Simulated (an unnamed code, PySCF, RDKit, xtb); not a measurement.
# HfH3BrO3: which of the isomers drawn lies lowest?

A sample of isomers of HfH3BrO3 is drawn. Aim: find which of them has the lowest free energy at 298.15 K, then its properties. The sample is small against all isomers, and the most stable one of this formula need not be in it. One structure proposed beforehand is put among the starts (marked given), to see whether the search confirms or beats it.

The funnel: GFN2-xTB relaxations, single points with a density functional, relaxations at PBE0-D4/def2-SVP, harmonic vibrations (at GFN2-xTB), and a last energy at a higher level. All values are calculated.

1 further run of the same task is left out (set aside as unsound or not needed).

### Step 1. Drawing up candidates

Isomers were drawn by moving bonds and hydrogen atoms under normal valences; this is a sample, not all of them. O–O, O–halogen and N–halogen bonds and N–N–N chains are not drawn. That gives 1 candidate.

```
label                    SMILES     spin
 c291  [OH][Hf]([OH])([OH])[Br]  singlet
```

Candidates are built by distance geometry, with a force field where one applies, in up to four conformers (letters a to d). 6 more come from a given structure, shaken or with two atoms exchanged.

### Step 2. First filter: tight binding

All 10 starts are relaxed the same way. One of them, c606 (given structure shaken), in full:

start.xyz

```xyz
8
c606
Br     1.257274    -0.337572    -1.992195
Hf     0.497804     0.069448     0.066468
O      1.527490     0.234665     0.901062
O     -0.389167    -1.674208    -0.584148
O     -0.853136     1.819783    -0.350378
H      0.968191     0.806371     1.904420
H     -0.461874    -2.350050    -0.720215
H     -1.321588     2.154751     0.076386
```

Run with:

```sh
$ xtb start.xyz --gfn 2 --opt
```

Log (excerpt; [...] marks lines left out):

```text
* xtb version 6.7.1
[...]
          :  # basis functions                  35          :
[...]
          :  # electrons                        32          :
[...]
          :  Hamiltonian                  GFN2-xTB          :
[...]
          :  net charge                          0          :
          :  unpaired electrons                  0          :
[...]
   *** convergence criteria satisfied after 22 iterations ***
[...]
   *** GEOMETRY OPTIMIZATION CONVERGED AFTER 27 ITERATIONS ***
[...]
   *** convergence criteria satisfied after 3 iterations ***
[...]
         ::                     SUMMARY                     ::
         :::::::::::::::::::::::::::::::::::::::::::::::::::::
         :: total energy             -19.473610387727 Eh    ::
         :: gradient norm              0.000594618610 Eh/a0 ::
         :: HOMO-LUMO gap              4.407096263124 eV    ::
         ::.................................................::
         :: SCC energy               -19.556394818187 Eh    ::
         :: -> isotropic ES            0.093903059797 Eh    ::
         :: -> anisotropic ES         -0.018772902531 Eh    ::
         :: -> anisotropic XC         -0.024944808145 Eh    ::
         :: -> dispersion             -0.004298957536 Eh    ::
         :: repulsion energy           0.082784430460 Eh    ::
         :: add. restraining           0.000000000000 Eh    ::
         :: total charge              -0.000000000000 e     ::
         :::::::::::::::::::::::::::::::::::::::::::::::::::::
[...]
        16        2.0000           -0.4374100             -11.9025 (HOMO)
        17                         -0.2754522              -7.4954 (LUMO)
[...]
     #   Z          covCN         q      C6AA      α(0)
     1  35          0.755    -0.192   189.759    22.208
     2  72          3.193     1.145   130.690    24.609
     3   8          1.504    -0.632    26.071     6.886
     4   8          1.503    -0.645    26.393     6.928
     5   8          1.504    -0.633    26.096     6.889
     6   1          0.902     0.316     0.664     1.275
     7   1          0.955     0.324     0.640     1.251
     8   1          0.901     0.316     0.664     1.275
[...]
     #   Z sym  total        # sym  WBO       # sym  WBO       # sym  WBO
 ---------------------------------------------------------------------------
     1  35      1.296 --     2      1.050
     2  72      3.876 --     1      1.050     3      0.911     5      0.909
                             4      0.898
     3   8      2.001 --     2      0.911     6      0.860
     4   8      1.977 --     2      0.898     7      0.848
     5   8      1.999 --     2      0.909     8      0.860
     6   1      0.900 --     3      0.860
     7   1      0.895 --     4      0.848
     8   1      0.900 --     5      0.860
 ---------------------------------------------------------------------------
[...]
molecular dipole:
                 x           y           z       tot (Debye)
 q only:       -0.279      -0.070       0.381
   full:       -1.229       0.544       2.028       6.184
molecular quadrupole (traceless):
[...]
          | TOTAL ENERGY              -19.473610387727 Eh   |
          | GRADIENT NORM               0.000594618610 Eh/α |
          | HOMO-LUMO GAP               4.407096263124 eV   |
           -------------------------------------------------
[...]
```

### Step 3. What the search left

10 of the 10 relaxations converged; 5 ended on a minimum already found. 5 distinct structures remain:

```
label    start                SMILES after     spin  energy (kcal/mol)
c291c    drawn    [OH][Hf]([OH])([OH])[Br]  singlet                0.0
 c509  altered    [OH][Hf]([OH])([OH])[Br]  singlet                1.7
 c995  altered    [OH][Hf]([OH])([OH])[Br]  triplet               95.8
 c908  altered  [O][HfH]([OH])([OH])[Br] ‡  triplet              102.8
 c600  altered  [O][HfH]([OH])([OH])[Br] ‡  triplet              109.4
```

‡ marks the bonded skeleton alone, with all bonds drawn single: no Lewis structure was assigned that passes a check against the bond lengths.

GFN2-xTB has no spin polarisation, so it can't rank spin states and is rough for open shells.

### Step 4. Single points on the low minima

A choice of the minima (the low ones first, few conformers of a pattern, up to a cap) and the lowest that fell apart get a single point at r2SCAN-D4/def2-SVP on the tight-binding geometry. The first, c509:

input.yaml

```yaml
crystal:
  periodic: [false, false, false]
  atoms:
    - {symbol: Br, position_ang: [1.426303, -0.595705, -2.193040]}
    - {symbol: Hf, position_ang: [0.046756, -0.042012, -0.250896]}
    - {symbol: O, position_ang: [1.005499, 0.190394, 1.327665]}
    - {symbol: O, position_ang: [-0.983207, -1.594328, -0.192254]}
    - {symbol: O, position_ang: [-1.040680, 1.456608, -0.441926]}
    - {symbol: H, position_ang: [0.576960, 0.367016, 2.168868]}
    - {symbol: H, position_ang: [-0.783985, -2.271149, -0.849583]}
    - {symbol: H, position_ang: [-1.706832, 1.693192, 0.207686]}
basis:
  gaussian:
    orbitals: def2-SVP
magnetization:
  spin_polarized: false
  initial_magnetization: 0
hamiltonian:
  xc: {name: r2SCAN}
  dispersion: d4
scf:
  lower_state_search: off
output: {orbitals: {seedname: orbitals}}
```

Run with:

```sh
$ dft run input.yaml --threads 2 --pin off --max-ram 5220MiB --events-out events.jsonl --progress --plain --runs-dir runs
```

Log (excerpt; [...] marks lines left out):

```text
Warning: RAYON_NUM_THREADS=2 ignored (pool sized by the plan → 2); use --threads N
Functional definition: r2SCAN
  name "r2SCAN"
[...]
1262 factors; their error is unknown
[...]
mean field -77533.86239781 eV, -2849.3168887800 hartree, gradient 4.4e-7 eV, S^2 0.000000; 0 other end points of the search recorded, 0 dependent functions left out
reference -77533.86242458 eV, -2849.3168897638 hartree; 37, 37 occupied and 84, 84 virtual orbitals, 1262 factors
Total energy: -77533.90509804 eV, -2849.3184579846 hartree
Checks for a lower state left out: stability, starts, cluster_reference, orbital_swaps, neighbouring_geometries, increment
```

Run time: 4.5 s. Hardware: 2 threads of Arm Neoverse V1, shared host; peak memory 0.16 GiB.

Relative energies in kcal/mol, each column from its lowest structure that stays in one piece:

```
label                      SMILES     spin  GFN2-xTB  r2SCAN-D4/def2-SVP
c291c    [OH][Hf]([OH])([OH])[Br]  singlet       0.0                 0.0
 c509    [OH][Hf]([OH])([OH])[Br]  singlet       1.7                 2.9
 c995    [OH][Hf]([OH])([OH])[Br]  triplet      95.8               111.6
 c908  [O][HfH]([OH])([OH])[Br] ‡  triplet     102.8               139.2
```

‡ marks the bonded skeleton alone, with all bonds drawn single: no Lewis structure was assigned that passes a check against the bond lengths.

### Step 5. Third filter: density-functional geometries

3 candidates are relaxed at PBE0-D4/def2-SVP (chosen among the lowest in one piece, with other spins of them). The first, c509:

Changes to input.yaml since step 4:

```diff
@@ -12,12 +12,5 @@
 basis:
-  gaussian:
-    orbitals: def2-SVP
-magnetization:
-  spin_polarized: false
-  initial_magnetization: 0
-hamiltonian:
-  xc: {name: r2SCAN}
-  dispersion: d4
-scf:
-  lower_state_search: off
-output: {orbitals: {seedname: orbitals}}
+  gaussian: {orbitals: def2-SVP}
+relax: {f_tol: 0.006}
+scf: {lower_state_search: "off"}
+hamiltonian: {xc: {name: PBE0}, dispersion: d4}
```

Run with:

```sh
$ dft run input.yaml --threads 2 --pin off --max-ram 5220MiB --events-out events.jsonl --progress --plain --runs-dir runs
```

Log (excerpt; [...] marks lines left out):

```text
Warning: RAYON_NUM_THREADS=2 ignored (pool sized by the plan → 2); use --threads N
[...]
Functional definition: PBE0
  name "PBE0"
[...]
1248 factors; integrals over basis functions are off by at most 2.9e-4 eV
[...]
mean field -77521.37898156 eV, -2848.8581316944 hartree, gradient 5.4e-6 eV, S^2 0.000000; 0 other end points of the search recorded, 0 dependent functions left out
[...]
reference -77521.37903673 eV, -2848.8581337217 hartree; 37, 37 occupied and 84, 84 virtual orbitals, 1248 factors
relax step   1: F+E_penalty+E_count = -77521.53070631 eV  Δ(F+E_penalty+E_count) = +0.000e0 eV  max|allowed force component| = 2.605e0 eV/Å  Δτ_max = 0.0000 Å  (15 SCF iters, accepted)
[...]
relax step   3: F+E_penalty+E_count = -77522.16756435 eV  Δ(F+E_penalty+E_count) = -1.007e-1 eV  max|allowed force component| = 6.124e-1 eV/Å  Δτ_max = 0.1950 Å  (19 SCF iters, accepted)
[...]
Total energy: -77522.48253866 eV, -2848.8986866697 hartree
Atom 0 at     1.736170     0.065476    -2.113442 Å, force    -0.001152     0.000365     0.001697 eV/Å
Atom 1 at     0.019846    -0.081644    -0.246968 Å, force    -0.002402    -0.002168     0.001902 eV/Å
Atom 2 at     0.918243     0.053925     1.437895 Å, force    -0.000694     0.000938    -0.003446 eV/Å
Atom 3 at    -0.889085    -1.761844    -0.369502 Å, force     0.002038     0.004763     0.001748 eV/Å
Atom 4 at    -1.232024     1.353868    -0.437652 Å, force     0.000022    -0.002722    -0.000327 eV/Å
Atom 5 at     1.282896     0.119364     2.317315 Å, force    -0.000919    -0.000535    -0.001072 eV/Å
Atom 6 at    -1.389301    -2.574252    -0.349914 Å, force     0.000390    -0.000353    -0.000969 eV/Å
Atom 7 at    -1.905932     2.029124    -0.461212 Å, force     0.002717    -0.000289     0.000467 eV/Å
Dipole moment:    -0.569434    -0.049482     0.617618 e Å
Checks for a lower state left out: stability, starts, cluster_reference, orbital_swaps, neighbouring_geometries, increment
```

Wall time 35 s (2 threads of Arm Neoverse V1, shared host); peak memory 0.27 GiB.

Energy change by step (eV): 0.0000, -0.5362, -0.6369, -0.6891, -0.8600, -0.9319, -0.9405, -0.9517, -0.9518.

After the run. Bond lengths: Br1–Hf2 2.540 Å, Hf2–O3 1.914 Å, Hf2–O4 1.914 Å, Hf2–O5 1.914 Å, O3–H6 0.954 Å, O4–H7 0.954 Å, O5–H8 0.954 Å. Angles: Br1–Hf2–O3 109.0°, Br1–Hf2–O4 108.9°, Br1–Hf2–O5 109.0°, O3–Hf2–O4 110.0°, O3–Hf2–O5 110.0°, O4–Hf2–O5 110.0°, Hf2–O3–H6 174.5°, Hf2–O4–H7 174.2°, Hf2–O5–H8 174.2°.

### Step 6. After refinement

```
label     spin  r2SCAN-D4/def2-SVP (kcal/mol)  PBE0-D4/def2-SVP, relaxed (kcal/mol)     time                  note
c291c  singlet                            0.0                                   0.0     45 s  same minimum as c509
 c509  singlet                            2.9                                   0.0     35 s                      
 c995  triplet                          111.6                                  98.4  3.2 min
```

c291c: Bond lengths: Br1–Hf2 2.540 Å, Hf2–O3 1.914 Å, Hf2–O4 1.914 Å, Hf2–O5 1.914 Å, O3–H6 0.954 Å, O4–H7 0.954 Å, O5–H8 0.954 Å. Angles: Br1–Hf2–O3 109.0°, Br1–Hf2–O4 108.9°, Br1–Hf2–O5 108.9°, O3–Hf2–O4 110.0°, O3–Hf2–O5 110.0°, O4–Hf2–O5 110.0°, Hf2–O3–H6 174.4°, Hf2–O4–H7 174.4°, Hf2–O5–H8 174.4°.

c509: Bond lengths: Br1–Hf2 2.540 Å, Hf2–O3 1.914 Å, Hf2–O4 1.914 Å, Hf2–O5 1.914 Å, O3–H6 0.954 Å, O4–H7 0.954 Å, O5–H8 0.954 Å. Angles: Br1–Hf2–O3 109.0°, Br1–Hf2–O4 108.9°, Br1–Hf2–O5 109.0°, O3–Hf2–O4 110.0°, O3–Hf2–O5 110.0°, O4–Hf2–O5 110.0°, Hf2–O3–H6 174.5°, Hf2–O4–H7 174.2°, Hf2–O5–H8 174.2°.

c995: Bond lengths: Br1–Hf2 2.802 Å, Hf2–O3 1.921 Å, Hf2–O4 2.109 Å, Hf2–O5 1.918 Å, O3–H6 0.955 Å, O4–H7 0.966 Å, O5–H8 0.955 Å. Angles: Br1–Hf2–O3 95.4°, Br1–Hf2–O4 58.6°, Br1–Hf2–O5 146.1°, O3–Hf2–O4 140.1°, O3–Hf2–O5 112.4°, O4–Hf2–O5 104.1°, Hf2–O3–H6 167.5°, Hf2–O4–H7 135.1°, Hf2–O5–H8 164.3°.

### Step 7. Vibrations and thermal terms

The lowest few in one piece go on as finalists. In this search the thermal terms come from GFN2-xTB at its own nearest minimum. The first, c509:

start.xyz

```xyz
8
c509
Br     1.736170     0.065476    -2.113442
Hf     0.019846    -0.081644    -0.246968
O      0.918243     0.053925     1.437895
O     -0.889085    -1.761844    -0.369502
O     -1.232024     1.353868    -0.437652
H      1.282896     0.119364     2.317315
H     -1.389301    -2.574252    -0.349914
H     -1.905932     2.029124    -0.461212
```

Run with:

```sh
$ xtb start.xyz --gfn 2 --ohess tight
```

Log (excerpt; [...] marks lines left out):

```text
* xtb version 6.7.1
[...]
          :  # basis functions                  35          :
[...]
          :  # electrons                        32          :
[...]
          :  Hamiltonian                  GFN2-xTB          :
[...]
          :  net charge                          0          :
          :  unpaired electrons                  0          :
[...]
   *** convergence criteria satisfied after 22 iterations ***
[...]
   *** GEOMETRY OPTIMIZATION CONVERGED AFTER 23 ITERATIONS ***
[...]
   *** convergence criteria satisfied after 3 iterations ***
[...]
         ::                     SUMMARY                     ::
         :::::::::::::::::::::::::::::::::::::::::::::::::::::
         :: total energy             -19.476322014613 Eh    ::
         :: gradient norm              0.000545924364 Eh/a0 ::
         :: HOMO-LUMO gap              4.534395095897 eV    ::
         ::.................................................::
         :: SCC energy               -19.560615060147 Eh    ::
         :: -> isotropic ES            0.092930017676 Eh    ::
         :: -> anisotropic ES         -0.018750697612 Eh    ::
         :: -> anisotropic XC         -0.025737187653 Eh    ::
         :: -> dispersion             -0.004276636768 Eh    ::
         :: repulsion energy           0.084293045535 Eh    ::
         :: add. restraining           0.000000000000 Eh    ::
         :: total charge              -0.000000000000 e     ::
         :::::::::::::::::::::::::::::::::::::::::::::::::::::
[...]
        16        2.0000           -0.4335576             -11.7977 (HOMO)
        17                         -0.2669232              -7.2634 (LUMO)
[...]
     #   Z          covCN         q      C6AA      α(0)
     1  35          0.755    -0.176   189.306    22.182
     2  72          3.091     1.148   130.581    24.599
     3   8          1.504    -0.637    26.196     6.902
     4   8          1.504    -0.637    26.193     6.902
     5   8          1.504    -0.637    26.202     6.903
     6   1          0.886     0.313     0.674     1.285
     7   1          0.887     0.313     0.674     1.285
     8   1          0.883     0.313     0.674     1.285
[...]
          | TOTAL ENERGY              -19.476322014645 Eh   |
          | TOTAL ENTHALPY            -19.430727366505 Eh   |
          | TOTAL FREE ENERGY         -19.477904464311 Eh   |
          | GRADIENT NORM               0.000545816424 Eh/α |
[...]
```

### Step 8. Zero-point energy and free-energy terms

As xtb prints them, at 298.15 K, with its own treatment of low modes:

```
label                      SMILES     spin  lowest mode (cm⁻¹)  zero-point (kcal/mol)  G − E (kcal/mol)
 c509  [OH][Hf]([OH])([OH])[Br] ‡  singlet                  74                   21.7              -1.0
 c995  [OH][Hf]([OH])([OH])[Br] ‡  triplet                  32                   21.8              -1.5
```

‡ marks the bonded skeleton alone, with all bonds drawn single: no Lewis structure was assigned that passes a check against the bond lengths.

### Step 9. Last filter: a higher level

Single points at CCSD(T)/def2-SVP + MP2/def2-TZVPP - MP2/def2-SVP on the refined geometries decide the order.

c509, CCSD(T)/def2-SVP:

input.yaml

```yaml
crystal:
  periodic: [false, false, false]
  atoms:
    - {symbol: Br, position_ang: [1.736170, 0.065476, -2.113442]}
    - {symbol: Hf, position_ang: [0.019846, -0.081644, -0.246968]}
    - {symbol: O, position_ang: [0.918243, 0.053925, 1.437895]}
    - {symbol: O, position_ang: [-0.889085, -1.761844, -0.369502]}
    - {symbol: O, position_ang: [-1.232024, 1.353868, -0.437652]}
    - {symbol: H, position_ang: [1.282896, 0.119364, 2.317315]}
    - {symbol: H, position_ang: [-1.389301, -2.574252, -0.349914]}
    - {symbol: H, position_ang: [-1.905932, 2.029124, -0.461212]}
basis:
  gaussian:
    orbitals: def2-SVP
magnetization:
  spin_polarized: false
correlation:
  method: ccsd_t
  frozen_orbitals: {H: 0, O: 1, Br: 9, Hf: 0}
```

Run with:

```sh
$ dft run input.yaml --threads 2 --pin off --max-ram 5220MiB --events-out events.jsonl --progress --plain --runs-dir runs
```

Log (excerpt; [...] marks lines left out):

```text
Warning: RAYON_NUM_THREADS=2 ignored (pool sized by the plan → 2); use --threads N
Functional definition: HF
  name "HF"
[...]
1173 factors; integrals over basis functions are off by at most 6.5e-4 eV
[...]
mean field -77444.30387361 eV, -2846.0256737205 hartree, gradient 1.7e-6 eV, S^2 0.000000; 0 other end points of the search recorded, 0 dependent functions left out
12 core orbitals not correlated: weight in the atoms' cores, before any rotation towards them, 1.000 or more for the frozen orbitals, at most 0.000 for the correlated occupied ones
reference -77444.30387361 eV, -2846.0256737205 hartree; 25, 25 occupied and 84, 84 virtual orbitals, 1173 factors
second order -27.71539968 eV of doubles, -0.00000000 eV of singles
cycle   1  -27.11183950 eV  change    6.0e-1 eV  update   1.5e-1
[...]
cycle   9  -27.90184934 eV  change   -2.6e-5 eV  update   2.1e-5
perturbative correction -0.71584809 eV, -0.0263069321 hartree
Total energy: -77472.92157104 eV, -2847.0773547032 hartree
```

It took 44 s on 2 threads of Arm Neoverse V1, shared host; peak memory 0.8 GiB.

### Step 10. c509 at MP2/def2-TZVPP

Changes to input.yaml since step 9:

```diff
@@ -12,8 +12,3 @@
 basis:
-  gaussian:
-    orbitals: def2-SVP
-magnetization:
-  spin_polarized: false
-correlation:
-  method: ccsd_t
-  frozen_orbitals: {H: 0, O: 1, Br: 9, Hf: 0}
+  gaussian: {orbitals: def2-TZVPP}
+correlation: {method: mp2, frozen_orbitals: {H: 0, O: 1, Br: 9, Hf: 0}}
```

Run with:

```sh
$ dft run input.yaml --threads 2 --pin off --max-ram 5220MiB --events-out events.jsonl --progress --plain --runs-dir runs
```

Log:

```text
Warning: RAYON_NUM_THREADS=2 ignored (pool sized by the plan → 2); use --threads N
[... 2 set-up lines as earlier in the session ...]
  exchange = exact_x
  correlation = 0
1541 factors; integrals over basis functions are off by at most 1.2e-3 eV
mean field evaluation 1: about -77453.4499 eV, gradient 6.8e1 eV
mean field evaluation 2: about -77453.5856 eV, gradient 6.8e1 eV
mean field evaluation 4: about -77461.1421 eV, gradient 2.8e0 eV
mean field evaluation 8: about -77461.1985 eV, gradient 1.7e-1 eV
mean field -77461.19865353 eV, -2846.6465454309 hartree, gradient 6.2e-6 eV, S^2 0.000000; 0 other end points of the search recorded, 0 dependent functions left out
12 core orbitals not correlated: weight in the atoms' cores, before any rotation towards them, 1.000 or more for the frozen orbitals, at most 0.000 for the correlated occupied ones
reference -77461.19865353 eV, -2846.6465454309 hartree; 25, 25 occupied and 202, 202 virtual orbitals, 1541 factors
second order -35.89858799 eV of doubles, -0.00000000 eV of singles
Total energy: -77497.09724152 eV, -2847.9657942067 hartree
```

Wall time 8.1 s (2 threads of Arm Neoverse V1, shared host); peak memory 0.6 GiB.

[end of part 1 of 2]
